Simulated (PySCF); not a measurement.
# BCl2F (SMILES FB(Cl)Cl): levels of theory compared

Wanted: a comparison of 3 runs (UPBE0/STO-6G, NEVPT2(2,2)/STO-6G, UCCSD(T)/STO-6G) of BCl2F. The job is set up through a Python script.

The results are computed with PySCF 2.14.0.

### Step 1. The system as given

BCl2F: 4 atoms, total charge 0, spin state singlet. SMILES: `FB(Cl)Cl`. The B1–F4 distance was set to 2.911 Å, away from the relaxed value. At this shape a bond of the SMILES string is far longer than usual.

Bond lengths: B1–Cl2 1.712 Å, B1–Cl3 1.712 Å. Angles: Cl2–B1–Cl3 123.6°.

### Step 2. A single-point energy at UPBE0/STO-6G (run 1)

The input, job.py:

```python
from pyscf import gto, dft

molecule = gto.M(
    atom='''
B      1.474022     2.452256    -0.010431
Cl     4.704415     2.294596     0.016460
Cl    -0.182039     5.230796    -0.041631
F     -1.359582    -2.262531     0.007030
''',
    basis='sto-6g',
    charge=0,
    verbose=3,
    max_memory=1860,
    unit='bohr',
    spin=0,
)

ks = dft.UKS(molecule)
ks.xc = 'pbe0'
ks.conv_tol = 1e-10
ks.grids.level = 5
ks.kernel()
if not ks.converged:
    ks = ks.newton().run(ks.mo_coeff, ks.mo_occ)
for _ in range(3):
    mo, _, stable, _ = ks.stability(return_status=True)
    if stable:
        break
    ks.kernel(ks.make_rdm1(mo, ks.mo_occ))

etot = ks.e_tot
print('E(%s) = %.9f' % ('PBE0', etot))
```

Run with:

```bash
$ OMP_NUM_THREADS=1 python job.py
```

Output:

```text
WARN: HOMO -0.00559707862691583 >= LUMO -0.00486007006229444

converged SCF energy = -1040.76628023094  <S^2> = 8.9528385e-11  2S+1 = 1
<class 'pyscf.dft.uks.UKS'> wavefunction has an internal instability
converged SCF energy = -1040.83786148555  <S^2> = 0.95478949  2S+1 = 2.1952581
<class 'pyscf.dft.uks.UKS'> wavefunction is stable in the internal stability analysis
E(PBE0) = -1040.837861486
```

It took 32 s on 1 thread of Arm Neoverse V2, shared host; peak memory 0.4 GiB.

### Step 3. The energy at NEVPT2(2,2)/STO-6G (run 2)

The input, input.py:

```python
import numpy
from pyscf import gto, scf, mp, mcscf, mrpt

mol = gto.Mole()
mol.atom = '''
B      1.474022     2.452256    -0.010431
Cl     4.704415     2.294596     0.016460
Cl    -0.182039     5.230796    -0.041631
F     -1.359582    -2.262531     0.007030
'''
mol.unit = 'bohr'
mol.basis = 'sto-6g'
mol.max_memory = 1860
mol.verbose = 3
mol.build()

mf = scf.RHF(mol)
mf.conv_tol = 1e-10
mf.kernel()
if not mf.converged:
    mf = mf.newton().run(mf.mo_coeff, mf.mo_occ)

pt = mp.MP2(scf.addons.convert_to_uhf(mf)).run()
noons, natorbs = mcscf.addons.make_natural_orbitals(pt)
print('natural occupations', numpy.round(noons[:40], 4))
cas = mcscf.CASSCF(mf, 2, 2)
cas.fix_spin_(ss=0.0)
cas.natorb = True
cas.kernel(natorbs)
e_pt2 = mrpt.NEVPT(cas).kernel()
etot = cas.e_tot + e_pt2
print('Final energy', etot)
```

Run with:

```bash
$ OMP_NUM_THREADS=1 python input.py
```

Output:

```text
SCF not converged.
SCF energy = -1039.27488604467
converged SCF energy = -1039.27500077398
E(UMP2) = -1039.485785468  E_corr = -0.210784694024008
E(SCS-UMP2) = -1039.51455818618  E_corr = -0.239557412196826
natural occupations [2.     2.     2.     2.     2.     2.     2.     2.     2.     2.
 2.     1.9999 1.9995 1.9995 1.9987 1.9986 1.9982 1.9972 1.9956 1.9939
 1.9866 1.9851 1.9831 1.4262 0.5833 0.0212 0.0168 0.0166]
CASSCF energy = -1039.50898742304
CASCI E = -1039.50898742304  E(CI) = -1.24310602025275  S^2 = 0.0000000
Sr    (-1)',   E = -0.00000000000860
Si    (+1)',   E = -0.00000000002426
Sijrs (0)  ,   E = -0.03322315909342
Sijr  (+1) ,   E = -0.00573030232494
Srsi  (-1) ,   E = -0.00199676460437
Srs   (-2) ,   E = -0.00000667928692
Sij   (+2) ,   E = -0.00007113560132
Sir   (0)' ,   E = -0.00116878887322
Nevpt2 Energy = -0.042196829817064
Final energy -1039.5511842528545
```

Run time: 1.2 s. Hardware: 1 thread of Arm Neoverse V2, shared host; peak memory 0.12 GiB.

### Step 4. A single-point energy at UCCSD(T)/STO-6G (run 3)

The input, run.py:

```python
from pyscf import gto, cc

system = gto.M(
    atom=[
    ('B', (0.780019, 1.297678, -0.005520)),
    ('Cl', (2.489469, 1.214248, 0.008710)),
    ('Cl', (-0.096331, 2.768018, -0.022030)),
    ('F', (-0.719460, -1.197280, 0.003720)),
],
    spin=0,
    max_memory=1860,
    charge=0,
    basis='sto-6g',
    verbose=3,
)

mf = system.UHF()
mf.conv_tol = 1e-10
mf.kernel()
if not mf.converged:
    mf = mf.newton().run(mf.mo_coeff, mf.mo_occ)
for _ in range(3):
    mo, _, stable, _ = mf.stability(return_status=True)
    if stable:
        break
    mf.kernel(mf.make_rdm1(mo, mf.mo_occ))

mycc = cc.CCSD(mf, frozen=12)
mycc.kernel()
e_t = mycc.ccsd_t()
energy = mycc.e_tot + e_t
print(f'total energy: {energy:.8f} hartree')
```

Run with:

```bash
$ OMP_NUM_THREADS=1 python run.py
```

Output:

```text
WARN: HOMO 0.128438558669411 >= LUMO 0.128461882135477

SCF not converged.
SCF energy = -1039.27500567315 after 50 cycles  <S^2> = 0.00019402279  2S+1 = 1.000388
converged SCF energy = -1039.27500071791  <S^2> = 1.1894485e-11  2S+1 = 1
<class 'pyscf.soscf.newton_ah.SecondOrderUHF'> wavefunction has an internal instability

WARN: Newton solver expects mo_coeff with mo_occ as initial guess but mo_occ is not found in the arguments.
      The given argument is treated as density matrix.

converged SCF energy = -1039.50734981302  <S^2> = 0.99507865  2S+1 = 2.2316619
<class 'pyscf.soscf.newton_ah.SecondOrderUHF'> wavefunction is stable in the internal stability analysis
E(UCCSD) = -1039.558847910415  E_corr = -0.05149809739065832
UCCSD(T) correction = -0.0028520611113511
total energy: -1039.56169997 hartree
```

Run time: 1.6 s. Hardware: 1 thread of Arm Neoverse V2, shared host; peak memory 0.12 GiB.

### Step 5. The series

```tsv
run	level	integration grid	follow instability	energy (Eh)	dipole moment (D) of the reference	HOMO energy (eV)	LUMO energy (eV)	wall time
1	UPBE0/STO-6G	5	yes	-1040.837861	0.39	-5.02	0.07	32 s
2	NEVPT2(2,2)/STO-6G	–	–	-1039.551184	1.14	-5.91	1.13	1.2 s
3	UCCSD(T)/STO-6G	–	yes	-1039.561700	1.16	-8.94	4.55	1.6 s
```

### Step 6. Outcome

| quantity | value |
| --- | --- |
| run 3: total energy | -1039.56170 Eh |
| run 3: dipole moment (Hartree–Fock density) | 1.16 D |
| run 3: HOMO energy (Hartree–Fock orbitals) | -8.94 eV |
| run 3: LUMO energy (Hartree–Fock orbitals) | 4.55 eV |
| run 3: HOMO–LUMO gap (Hartree–Fock orbitals) | 13.49 eV |
| run 3: correlation energy (12 core orbitals frozen) | -54.4 mEh |
| run 3: (T) correction | -2.85 mEh |
| run 3: ⟨S²⟩ of the reference determinant | 0.995 |
| run 3: T1 diagnostic | 0.013 |

In words: In runs 1, 2, 3 the basis is minimal, so the values are rough. Spin contamination of the reference: run 3 ⟨S²⟩ = 1.00, run 1 ⟨S²⟩ = 0.95. Where it is this large, the reference is a mixture of spin states, and values that rest on it are in doubt. All runs together took 34 s, the longest 32 s.
